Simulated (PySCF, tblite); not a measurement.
**C4H5F3GeO: geometry, infrared bands and NMR shifts**

What infrared bands and NMR shifts should C4H5F3GeO (`C[O][GeH2][C]#CC(F)(F)F`) show?

The runs use tblite 0.8.0 and PySCF 2.14.0, with density-fitted response routines of our own; the level of theory stands in each step. All values are computed, except where a source is named. Atoms are numbered from 0 throughout.

## (1) The molecule as given

14 atoms, charge 0, multiplicity 1; geometry from: force field or distance geometry start.

Bonds of the start (Å): C0–O1 1.39, O1–Ge2 1.80, Ge2–C3 1.88, C3–C4 1.21, C4–C5 1.46, C5–F6 1.38, C5–F7 1.39, C5–F8 1.38, C0–H9 1.12, C0–H10 1.11, C0–H11 1.11, Ge2–H12 1.56, Ge2–H13 1.56.

## (2) Geometry optimisation with GFN2-xTB

The job: settings as JSON, then the geometry in Å.

```
{"job": {"kind": "relax", "xc": "GFN2-xTB", "basis": "xTB"}, "charge": 0, "multiplicity": 1}
C     -3.186200     0.218400    -0.165800
O     -1.958200    -0.210000     0.313800
Ge    -0.663300     0.564100    -0.667800
C      1.026800     0.019100    -0.060000
C      2.108700    -0.344500     0.350900
C      3.418500    -0.773700     0.820300
F      3.315900    -1.215100     2.122600
F      4.310100     0.295200     0.775700
F      3.897700    -1.801200     0.025100
H     -4.001000    -0.253300     0.442200
H     -3.346000    -0.092800    -1.224400
H     -3.307700     1.320500    -0.058200
H     -0.785600     2.110800    -0.537700
H     -0.830200     0.151800    -2.158800
```

Run with:

```console
$ OMP_NUM_THREADS=1 python probes_run.py task.json out
```

The driver reads the jobs from task.json and runs them one after another.

Output:

```text
step      E/eV     max force
  0    -849.66973    1.850
  1    -849.81307    3.133
  2    -849.82970    3.195
  3    -849.92585    0.525
  4    -849.94086    0.418
  5    -849.95678    0.288
  6    -849.96189    0.221
  7    -849.96956    0.330
  8    -849.97862    0.526
  9    -849.98973    0.512
 10    -849.99748    0.252
 11    -850.00187    0.144
 12    -850.00494    0.217
 13    -850.00968    0.319
 14    -850.01696    0.330
 15    -850.02575    0.357
 16    -850.03231    0.281
 17    -850.03636    0.162
 18    -850.03934    0.148
 19    -850.04181    0.168
 20    -850.04403    0.177
 21    -850.04537    0.114
 22    -850.04616    0.083
 23    -850.04692    0.093
 24    -850.04803    0.159
 25    -850.04941    0.182
 26    -850.05061    0.128
 27    -850.05141    0.081
 28    -850.05210    0.078
 29    -850.05285    0.093
 30    -850.05352    0.082
 31    -850.05396    0.055
 32    -850.05426    0.063
 33    -850.05464    0.094
 34    -850.05523    0.120
 35    -850.05601    0.114
 36    -850.05694    0.103
 37    -850.05807    0.122
 38    -850.05950    0.122
 39    -850.06109    0.123
 40    -850.06238    0.080
 41    -850.06310    0.054
 42    -850.06354    0.060
 43    -850.06398    0.070
 44    -850.06449    0.062
 45    -850.06512    0.071
 46    -850.06599    0.108
 47    -850.06727    0.124
 48    -850.06920    0.180
 49    -850.07129    0.162
 50    -850.07259    0.089
 51    -850.07326    0.073
 52    -850.07367    0.067
 53    -850.07401    0.059
 54    -850.07431    0.064
 55    -850.07454    0.043
 56    -850.07467    0.042
 57    -850.07482    0.044
 58    -850.07494    0.028
 59    -850.07502    0.023
 60    -850.07505    0.012
 61    -850.07506    0.008
```

The steps of the relaxation: (not every step is listed)

```csv
step,energy from step 0 (eV),largest force (eV/Å)
0,0.0000,1.8499
1,-0.1433,3.1327
2,-0.1600,3.1952
3,-0.2561,0.5250
4,-0.2711,0.4184
5,-0.2871,0.2883
6,-0.2922,0.2212
7,-0.2998,0.3304
8,-0.3089,0.5263
12,-0.3352,0.2165
16,-0.3626,0.2807
20,-0.3743,0.1773
24,-0.3783,0.1594
28,-0.3824,0.0782
32,-0.3845,0.0631
36,-0.3872,0.1034
40,-0.3927,0.0803
44,-0.3948,0.0616
48,-0.3995,0.1796
52,-0.4039,0.0666
56,-0.4049,0.0422
57,-0.4051,0.0435
58,-0.4052,0.0283
59,-0.4053,0.0232
60,-0.4053,0.0122
61,-0.4053,0.0083
```

Close pairs (by a distance rule), those that changed most:

```csv
bond,before (Å),after (Å),change (Å)
O1–Ge2,1.800,1.742,-0.058
Ge2–H12,1.557,1.506,-0.051
Ge2–H13,1.556,1.506,-0.050
C5–F7,1.393,1.343,-0.049
C5–F8,1.385,1.343,-0.042
C5–F6,1.379,1.341,-0.038
Ge2–C3,1.877,1.909,+0.032
C0–H9,1.121,1.091,-0.030
```

The end geometry stands in the next job.

## (3) Vibrational analysis with GFN2-xTB

The job: settings as JSON, then the geometry in Å.

```
{"job": {"kind": "ir", "xc": "GFN2-xTB", "basis": "xTB"}, "charge": 0, "multiplicity": 1}
C     -3.164975     0.108438    -0.031551
O     -1.755896     0.014912     0.037871
Ge    -0.578128     0.811707    -0.968833
C      1.032113     0.134620    -0.198273
C      2.039186    -0.300361     0.297064
C      3.265796    -0.821704     0.889225
F      3.080184    -1.255633     2.144263
F      4.233816     0.108382     0.940534
F      3.763307    -1.854858     0.190915
H     -3.560707    -0.531561     0.757749
H     -3.543191    -0.239346    -0.995536
H     -3.508686     1.132197     0.133540
H     -0.625542     2.308389    -0.813057
H     -0.677956     0.374391    -2.406078
```

Output:

```text
mode    cm-1     km/mol
  1       4.3      0.17
  2      44.4      0.04
  3      67.4      3.59
  4      90.2      4.91
  5     103.0      0.00
  6     110.0      0.97
  7     187.1      0.84
  8     197.0      0.56
  9     253.7     12.67
 10     310.8     36.71
 11     407.4      2.98
 12     409.0      5.97
 13     493.7    121.45
 14     500.5    121.77
 15     549.9     11.63
 16     550.9      7.87
 17     584.6      0.64
 18     588.2      5.08
 19     680.7    261.21
 20     797.9    165.07
 21     822.8      7.00
 22    1033.2    339.95
 23    1039.5    344.35
 24    1057.9    186.20
 25    1128.4      1.53
 26    1136.3     12.54
 27    1173.3    398.31
 28    1414.0      0.62
 29    1478.3      6.37
 30    1479.8      3.23
 31    1929.3    150.17
 32    1962.1    484.12
 33    2309.4      0.05
 34    2946.0     37.53
 35    2955.5     33.61
 36    2992.2     22.47
```

Which atoms move in the most intense modes:

```csv
cm⁻¹,km/mol,atoms
681,261.2,"H13 46 %, H12 46 %"
798,165.1,"H13 46 %, H12 46 %"
1033,339.9,"C5 74 %, F7 15 %, F8 10 %"
1040,344.4,"C5 74 %, F6 16 %"
1058,186.2,"O1 51 %, C0 45 %"
1173,398.3,C5 75 %
1929,150.2,"H13 51 %, H12 48 %"
1962,484.1,"H12 50 %, H13 48 %"
```

## (4) Nuclear shieldings: PBE0/pcSseg-1

Settings changed since step 3:

```diff
@@ -1,2 +1,2 @@
-{"job": {"kind": "ir", "xc": "GFN2-xTB", "basis": "xTB"}, "charge": 0, "multiplicity": 1}
+{"job": {"kind": "nmr", "xc": "PBE0", "basis": "pcSseg-1"}, "charge": 0, "multiplicity": 1}
 C     -3.164975     0.108438    -0.031551
```

Level: GIAO PBE0/pcSseg-1 NMR shielding, non-relativistic, gas phase.

Output:

```text
coarse grid: 61576 points
cycle   1  E = -2605.7789001053  dE =  7.508e-01  |g| = 1.430e+00  |ddm| = 3.980e+00
cycle   2  E = -2605.3428745582  dE =  4.360e-01  |g| = 2.121e+00  |ddm| = 2.402e+00
cycle   3  E = -2606.0279338683  dE = -6.851e-01  |g| = 3.410e-01  |ddm| = 1.754e+00
cycle   4  E = -2606.0470297479  dE = -1.910e-02  |g| = 1.374e-01  |ddm| = 3.091e-01
cycle   5  E = -2606.0499790241  dE = -2.949e-03  |g| = 7.300e-02  |ddm| = 1.217e-01
cycle   6  E = -2606.0511857189  dE = -1.207e-03  |g| = 1.001e-02  |ddm| = 5.093e-02
cycle   7  E = -2606.0512007983  dE = -1.508e-05  |g| = 3.828e-03  |ddm| = 7.769e-03
cycle   8  E = -2606.0512028988  dE = -2.100e-06  |g| = 4.104e-04  |ddm| = 2.883e-03
final grid: 130752 points
cycle   9  E = -2606.0511721839  dE = -1.738e-08  |g| = 4.656e-04  |ddm| = 1.615e-03
cycle  10  E = -2606.0511721676  dE =  1.637e-08  |g| = 5.990e-04  |ddm| = 8.042e-04
cycle  11  E = -2606.0511722143  dE = -4.673e-08  |g| = 4.349e-05  |ddm| = 4.202e-04
cycle  12  E = -2606.0511722146  dE = -2.860e-10  |g| = 1.575e-05  |ddm| = 4.127e-05
converged SCF energy = -2606.0511722146

GIAO shielding tensors (ppm)
atom      isotropic    diamagn.    paramagn.     s11        s22        s33       span
  0 C      129.498     238.775    -109.277    100.825    101.852    185.819     84.994
  1 O      342.783     405.174     -62.391    291.809    345.322    391.218     99.408
  2 Ge    1404.114    2756.290   -1352.176   1268.526   1352.768   1591.048    322.522
  3 C       90.967     266.619    -175.652      5.139     12.742    255.020    249.881
  4 C       88.877     264.693    -175.816     -8.600     -1.994    277.226    285.825
  5 C       64.501     246.996    -182.495     56.321     68.430     68.752     12.431
  6 F      235.424     474.017    -238.593    145.832    218.817    341.623    195.790
  7 F      233.749     470.237    -236.488    143.122    215.225    342.901    199.779
  8 F      233.993     471.672    -237.679    143.595    216.167    342.219    198.623
  9 H       27.496      27.572      -0.076     22.986     25.023     34.479     11.492
 10 H       28.000      27.031       0.969     23.621     25.300     35.078     11.458
 11 H       27.998      27.026       0.972     23.626     25.294     35.074     11.448
 12 H       26.498      28.528      -2.030     20.169     21.531     37.793     17.624
 13 H       26.495      28.522      -2.027     20.172     21.527     37.787     17.615
```

Run time: 33 s. Hardware: 1 thread of Arm Neoverse V1, shared host; peak memory 0.84 GiB.

The references, computed at this level on geometries of the same kind, shield at (ppm): 1H TMS 31.72, 13C TMS 186.9, 19F CFCl3 170.9, 17O H2O 336.1, 73Ge GeMe4 1331. Their shielding less the atom's gives the shift. The references are single molecules in the gas phase, so shifts against H2O, NH3, PH3, H3PO4 or CFCl3 are not on the usual liquid scales and can be off by tens of ppm. Atoms listed in one row are averaged.

```csv
atoms,environment,σ (ppm),δ (ppm)
C5,CF3 carbon,64.5,122.4
C4,alkyne carbon,88.9,98.0
C3,alkyne carbon,91.0,96.0
C0,methyl carbon bonded to O,129.5,57.4
"H12, H13","hydrogen on a germanium bonded to C, O",26.50,5.22
"H9, H10, H11",hydrogen on a methyl carbon bonded to O,27.83,3.89
O1,"oxygen bonded to C, Ge",342.8,-6.7
Ge2,"germanium bonded to C, O, 2 H",1404,-73
"F6, F7, F8",fluorine of a CF3 group,234.4,-63.4
```

The run also stored atomic charges by several schemes (e):

```csv
atoms,Mulliken,IAO,Hirshfeld,ESP fit
C0,0.00,-0.20,-0.04,-0.18
O1,-0.72,-0.61,-0.24,-0.37
Ge2,0.82,0.92,0.46,0.67
C3,-0.22,-0.24,-0.12,-0.28
C4,-0.21,-0.08,-0.07,-0.06
C5,0.84,0.81,0.27,0.61
"F6, F7, F8",-0.26,-0.27,-0.09,-0.18
```

Mayer bond orders: C0–O1 0.90, O1–Ge2 0.87, Ge2–C3 0.81, C3–C4 2.52, C4–C5 1.09, C5–F6 0.97, C5–F7 0.97, C5–F8 0.97.

## (5) Results

| quantity | value |
| --- | --- |
| strongest single infrared mode (GFN2-xTB) | 1962 cm⁻¹, 484 km/mol |
| zero-point energy (GFN2-xTB) | 48.3 kcal/mol |
| 13C shifts against TMS (PBE0/pcSseg-1) | 122.4, 98.0, 96.0, 57.4 ppm |
| 1H shifts against TMS (PBE0/pcSseg-1, means over atoms taken as alike) | 5.22, 3.89 ppm |
| 17O shifts against H2O (PBE0/pcSseg-1) | -6.7 ppm |
| 73Ge shifts against GeMe4 (PBE0/pcSseg-1) | -73 ppm |
| 19F shifts against CFCl3 (PBE0/pcSseg-1, means over atoms taken as alike) | -63.4 ppm |

The optimisation took 61 steps and gained 0.405 eV; among the close pairs (by a distance rule), O1–Ge2 changed most, from 1.800 to 1.742 Å. No mode is imaginary among the 36: a minimum at this level. The strongest single mode, at 1962 cm⁻¹, moves mainly H12 and H13. Unscaled tight-binding wavenumbers are off by several per cent, some by more. Its intensities can rank the bands wrongly. At PBE0/pcSseg-1: Shielding is most anisotropic at Ge2 (span 323 ppm, paramagnetic term -1352 ppm). Spin-orbit coupling is left out, which matters for shieldings and couplings at and beside the heavy atoms.
